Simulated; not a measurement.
NbZn4: the effect of target pressure

Crystal: NbZn4.

```
CELL_PARAMETERS angstrom
4.46135 0.00000 0.00000
0.00000 4.46135 0.00000
0.00000 0.00000 4.46135
ATOMIC_POSITIONS crystal
Nb 0.00000 0.00000 0.00000
Zn 0.50000 0.50000 0.50000
Zn 0.00000 0.50000 0.50000
Zn 0.50000 0.00000 0.50000
Zn 0.50000 0.50000 0.00000
```

The cell was built by a generator and needn't be a form met in nature.

Alike in all runs:

```yaml
Program: an electronic-structure code
Task: relaxation of cell and atoms
Functional: LDA
Potentials_or_basis: built-in PAW
Cutoff: "420 eV (not typed: the program's choice for these potentials)"
k_mesh: 5 × 5 × 5
Occupations: fermi-dirac, width 0.05 eV
Spin: no spin polarisation
```

Each run relaxes the cell or the atoms first.

```tsv
target pressure	target pressure	relaxed volume (Å³/atom)
0 GPa	-	16.18
2 GPa	2 GPa	15.90
5 GPa	5 GPa	15.52
10 GPa	10 GPa	14.99
20 GPa	20 GPa	?
30 GPa	30 GPa	13.53
```

Q: What does the run with target pressure 20 GPa give?

A: Relaxed volume 14.16 Å³/atom.

Worked out: In Murnaghan's law V^(-B') rises as a straight line in P. The other rows fit best with B' = 4.5, V0 = 16.18 Å³/atom and B0 = 109 GPa, which gives 14.16 Å³/atom at 20 GPa, against the run's 14.16.

Caveats: the plane-wave basis is chosen anew once the cell has moved, so the energies of steps on either side of that aren't comparable; the PAW data sets come from PBE, with cores solved anew for the run's functional, which leaves a small shift of forces and pressure; the volume moved by over 15 % (some runs).

Runs at the PBE level aren't shown here.

Time and hardware: 6 timed runs behind this (LDA cell relaxation; inputs of 5 atoms) needed 7.1 to 8.5 s of wall time each (median 7.6 s), on 2 threads of Arm Neoverse V2. Launch command: `dft run input.yaml --threads 2 --pin off --max-ram 5632MiB --backend cpu --events-out ev --progress --plain --runs-dir out`. The hosts were shared, so the times are rough. The program was a development build.
